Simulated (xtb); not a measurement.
**CH5GaO2Si (SMILES O[SiH2][CH]1[O][GaH]1): GFN0-xTB**

What is the energy change on altering one bond length of CH5GaO2Si at GFN0-xTB? 

The results are computed with xtb 6.7.1.

19 further runs of the same task are left out: 19 set aside as unsound or not needed.

### Step 1. The molecule

CH5GaO2Si has 10 atoms, charge 0, and is taken as a singlet. SMILES: `O[SiH2][CH]1[O][GaH]1`. The shape comes from GFN2-xTB, which is rough for such elements, and wasn't checked as a minimum. This is one conformer, not always the lowest.

Bond lengths: O1–Si2 1.655 Å, Si2–C3 1.888 Å, C3–O4 1.271 Å, C3–Ga5 2.250 Å, O1–H6 0.957 Å, Si2–H7 1.465 Å, Si2–H8 1.466 Å, C3–H9 1.102 Å, Ga5–H10 1.698 Å. Some angles: O1–Si2–C3 100.1°, Si2–C3–O4 121.8°, Si2–C3–Ga5 94.1°, O4–C3–Ga5 70.5°, O1–Si2–H7 109.8°, O1–Si2–H8 107.3°, C3–Si2–H7 112.4°, C3–Si2–H8 113.7°, Si2–O1–H6 119.5°, Si2–C3–H9 118.3°.

### Step 2. Energy and gradient at GFN0-xTB

detailed.inp reads:

```
$chrg 0
$spin 0
$end
```

struc.xyz reads:

```xyz
10

O     -1.214090     0.931130     0.360070
Si    -0.197680    -0.091450     1.172640
C      0.860680    -0.714740    -0.261170
O      0.345620    -1.074080    -1.366240
Ga     0.484670     1.099330    -1.538140
H     -2.073200     1.134490     0.730220
H      0.583940     0.664340     2.154830
H     -1.027230    -1.131730     1.787070
H      1.886540    -1.053780    -0.044510
H      0.350740     0.236480    -2.994780
```

On the command line:

```bash
xtb -I detailed.inp --grad --gfn 0 -- struc.xyz > struc.out
```

Output:

```text
* xtb version 6.7.1
[...]
          :  # basis functions                  42          :
[...]
          :  # electrons                        28          :
[...]
 Zeroth order Hamiltonian       ...        0 min,  0.001 sec (  9.822%)
[...]
         ::                     SUMMARY                     ::
         :::::::::::::::::::::::::::::::::::::::::::::::::::::
         :: total energy             -14.397246961127 Eh    ::
         :: gradient norm              0.084297622398 Eh/a0 ::
         :: HOMO-LUMO gap              1.524826060866 eV    ::
         ::.................................................::
         :: H0 energy                -14.358240338288 Eh    ::
         :: repulsion energy           0.103099333623 Eh    ::
         :: electrostat energy        -0.129815113695 Eh    ::
         :: -> Gsolv                   0.000000000000 Eh    ::
         ::    -> Gsasa                0.000000000000 Eh    ::
         ::    -> Gshift               0.000000000000 Eh    ::
         :: dispersion energy         -0.002734773790 Eh    ::
         :: short-range corr.         -0.009556068977 Eh    ::
         :: add. restraining           0.000000000000 Eh    ::
         :: total charge              -0.000000000000 e     ::
         :::::::::::::::::::::::::::::::::::::::::::::::::::::
[...]
        14        2.0000           -0.3704953             -10.0817 (HOMO)
        15                         -0.3144590              -8.5569 (LUMO)
[...]
     #   Z          covCN         q      C6AA      α(0)
     1   8 O        1.695    -0.769    29.353     7.330
     2  14 Si       3.758     0.591   134.121    21.392
     3   6 C        3.399    -0.090    28.238     8.230
     4   8 O        1.429    -0.399    20.957     6.177
     5  31 Ga       2.529     0.519   240.076    33.931
     6   1 H        0.808     0.317     0.672     1.287
     7   1 H        0.918    -0.122     6.389     3.953
     8   1 H        0.918    -0.097     5.446     3.650
     9   1 H        0.923     0.056     2.246     2.344
    10   1 H        0.823    -0.005     3.192     2.803
[...]
     #   Z sym  total        # sym  WBO       # sym  WBO       # sym  WBO
 ---------------------------------------------------------------------------
     1   8 O    2.291 --     2 Si   1.140     6 H    0.970     5 Ga   0.121
     2  14 Si   4.035 --     1 O    1.140     3 C    0.889     8 H    0.885
                             7 H    0.876     5 Ga   0.110
     3   6 C    3.857 --     4 O    1.629     9 H    0.935     2 Si   0.889
                             5 Ga   0.284
     4   8 O    2.153 --     3 C    1.629     5 Ga   0.359
     5  31 Ga   1.597 --    10 H    0.692     4 O    0.359     3 C    0.284
                             1 O    0.121     2 Si   0.110
     6   1 H    0.975 --     1 O    0.970
     7   1 H    0.925 --     2 Si   0.876
     8   1 H    0.926 --     2 Si   0.885
     9   1 H    1.007 --     3 C    0.935
    10   1 H    0.822 --     5 Ga   0.692
[...]
          | TOTAL ENERGY              -14.397246961127 Eh   |
          | GRADIENT NORM               0.084297622398 Eh/α |
          | HOMO-LUMO GAP               1.524826060866 eV   |
           -------------------------------------------------
[...]
```

Standard error:

```text
normal termination of xtb
```

Run time: 0.08 s. Hardware: 1 thread of Intel Xeon Platinum 8259CL at 2.50GHz (Skylake/Cascade Lake), shared host.

### Step 3. The distorted shape at the same level

mol.xyz reads:

```xyz
10

O     -1.60489100     0.55324400    -0.13101300
Si    -0.58848100    -0.46933600     0.68155700
C      0.46987900    -1.09262600    -0.75225300
O     -0.04518100    -1.45196600    -1.85732300
Ga     0.09386900     0.72144400    -2.02922300
H     -2.46400100     0.75660400     0.23913700
H      0.58394000     0.66434000     2.15483000
H     -1.41803100    -1.50961600     1.29598700
H      1.49573900    -1.43166600    -0.53559300
H     -0.04006100    -0.14140600    -3.48586300
```

On the command line:

```bash
xtb --grad --gfn0 --json -- mol.xyz | tee mol.out
```

Output, shortened:

```text
* xtb version 6.7.1
[...]
[WARNING] Please study the warnings concerning your input carefully
-1- prog_main_parseArguments: The use of '--gfn0' is discouraged, please use '--gfn 0' next time
########################################################################
[...]
          :  # basis functions                  42          :
[...]
          :  # electrons                        28          :
[...]
 Zeroth order Hamiltonian       ...        0 min,  0.001 sec ( 10.181%)
[...]
         ::                     SUMMARY                     ::
         :::::::::::::::::::::::::::::::::::::::::::::::::::::
         :: total energy             -14.349858407003 Eh    ::
         :: gradient norm              0.092805342242 Eh/a0 ::
         :: HOMO-LUMO gap              1.497088369673 eV    ::
         ::.................................................::
         :: H0 energy                -14.298226402979 Eh    ::
         :: repulsion energy           0.092865121655 Eh    ::
         :: electrostat energy        -0.131855827366 Eh    ::
         :: -> Gsolv                   0.000000000000 Eh    ::
         ::    -> Gsasa                0.000000000000 Eh    ::
         ::    -> Gshift               0.000000000000 Eh    ::
         :: dispersion energy         -0.003085229337 Eh    ::
         :: short-range corr.         -0.009556068977 Eh    ::
         :: add. restraining           0.000000000000 Eh    ::
         :: total charge               0.000000000000 e     ::
         :::::::::::::::::::::::::::::::::::::::::::::::::::::
[...]
        14        2.0000           -0.3706949             -10.0871 (HOMO)
        15                         -0.3156780              -8.5900 (LUMO)
[...]
          | TOTAL ENERGY              -14.349858407003 Eh   |
          | GRADIENT NORM               0.092805342242 Eh/α |
          | HOMO-LUMO GAP               1.497088369673 eV   |
           -------------------------------------------------
[...]
```

Standard error:

```text
normal termination of xtb
```

It took 0.069 s on 1 thread of Intel Xeon Platinum 8259CL at 2.50GHz (Skylake/Cascade Lake), shared host.

### Step 4. What came out

Level: GFN0-xTB.

```
                                                          quantity         value
                                         first shape: total energy  -14.39725 Eh
                                        first shape: dipole moment        6.55 D
                                          first shape: HOMO energy     -10.08 eV
                                          first shape: LUMO energy      -8.56 eV
                                        first shape: HOMO–LUMO gap       1.52 eV
                                    first shape: dispersion energy  -7.18 kJ/mol
                             first shape: largest force on an atom    2.994 eV/Å
                       first shape: mean polarisability (D4 model)    91.1 bohr³
                                     distorted shape: total energy  -14.34986 Eh
                                    distorted shape: dipole moment        4.69 D
                                      distorted shape: HOMO energy     -10.09 eV
                                      distorted shape: LUMO energy      -8.59 eV
                                    distorted shape: HOMO–LUMO gap       1.50 eV
                                distorted shape: dispersion energy  -8.10 kJ/mol
                         distorted shape: largest force on an atom    2.949 eV/Å
                   distorted shape: mean polarisability (D4 model)   102.3 bohr³
energy change with the Si2–H7 bond stretched from 1.465 to 2.198 Å      1.290 eV
```

In words: With the Si2–H7 bond stretched from 1.465 to 2.198 Å the energy rises by 1.29 eV (30 kcal/mol). The first shape isn't relaxed at this level, so the change isn't measured from a minimum. The largest force (first shape) is 2.99 eV/Å: the shape isn't a stationary point for this species at this level.
